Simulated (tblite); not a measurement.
# C7H10BBr: the cost of one run

Programs: tblite 0.8.0 and PySCF 2.14.0, with density-fitted response routines of our own. Each step states its level of theory. These are calculated values for one molecule in the gas phase, unless marked as measured. Atoms count from 0, in the outputs and in this text.

## Step 1: Starting geometry

19 atoms, charge 0, multiplicity 1; geometry from: force field or distance geometry start.

Bonds of the start (Å): C0–C1 1.22, C1–C2 1.47, C2–C3 1.49, C3–C4 1.51, C4–C5 1.53, C5–C6 1.51, C6–B7 1.59, B7–Br8 2.02, B7–C3 1.58, C0–H9 1.07, C2–H10 1.12, C2–H11 1.10, C3–H12 1.13, C4–H13 1.10, C4–H14 1.09, C5–H15 1.11, C5–H16 1.10, C6–H17 1.10, C6–H18 1.11.

## Step 2: Optimising the geometry with GFN2-xTB

What the job is given:

```
{"job": {"kind": "relax", "xc": "GFN2-xTB", "basis": "xTB"}, "charge": 0, "multiplicity": 1}
C      2.685100     1.542500    -0.153900
C      2.180200     0.440200    -0.258800
C      1.611700    -0.908600    -0.344300
C      0.151300    -0.839600    -0.039900
C     -0.200400    -0.344000     1.345500
C     -1.676100     0.035200     1.161100
C     -1.592600     0.950700    -0.043000
B     -0.694000     0.068800    -1.013200
Br    -1.428400    -0.704900    -2.732500
H      3.115500     2.517100    -0.049500
H      1.704700    -1.202200    -1.418100
H      2.156600    -1.659000     0.241700
H     -0.255700    -1.893700    -0.089300
H      0.378400     0.540400     1.665000
H     -0.190100    -1.141500     2.083200
H     -2.108200     0.508600     2.068300
H     -2.186100    -0.903900     0.889100
H     -1.079000     1.889600     0.219300
H     -2.582800     1.113700    -0.508000
```

Run with:

```console
$ OMP_NUM_THREADS=1 python probes_run.py task.json out
```

The driver reads the jobs from task.json and runs them one after another.

**Question.** How long does this first job take on 1 thread of Intel Xeon at 2.50GHz, shared host?

About 2.5 s.
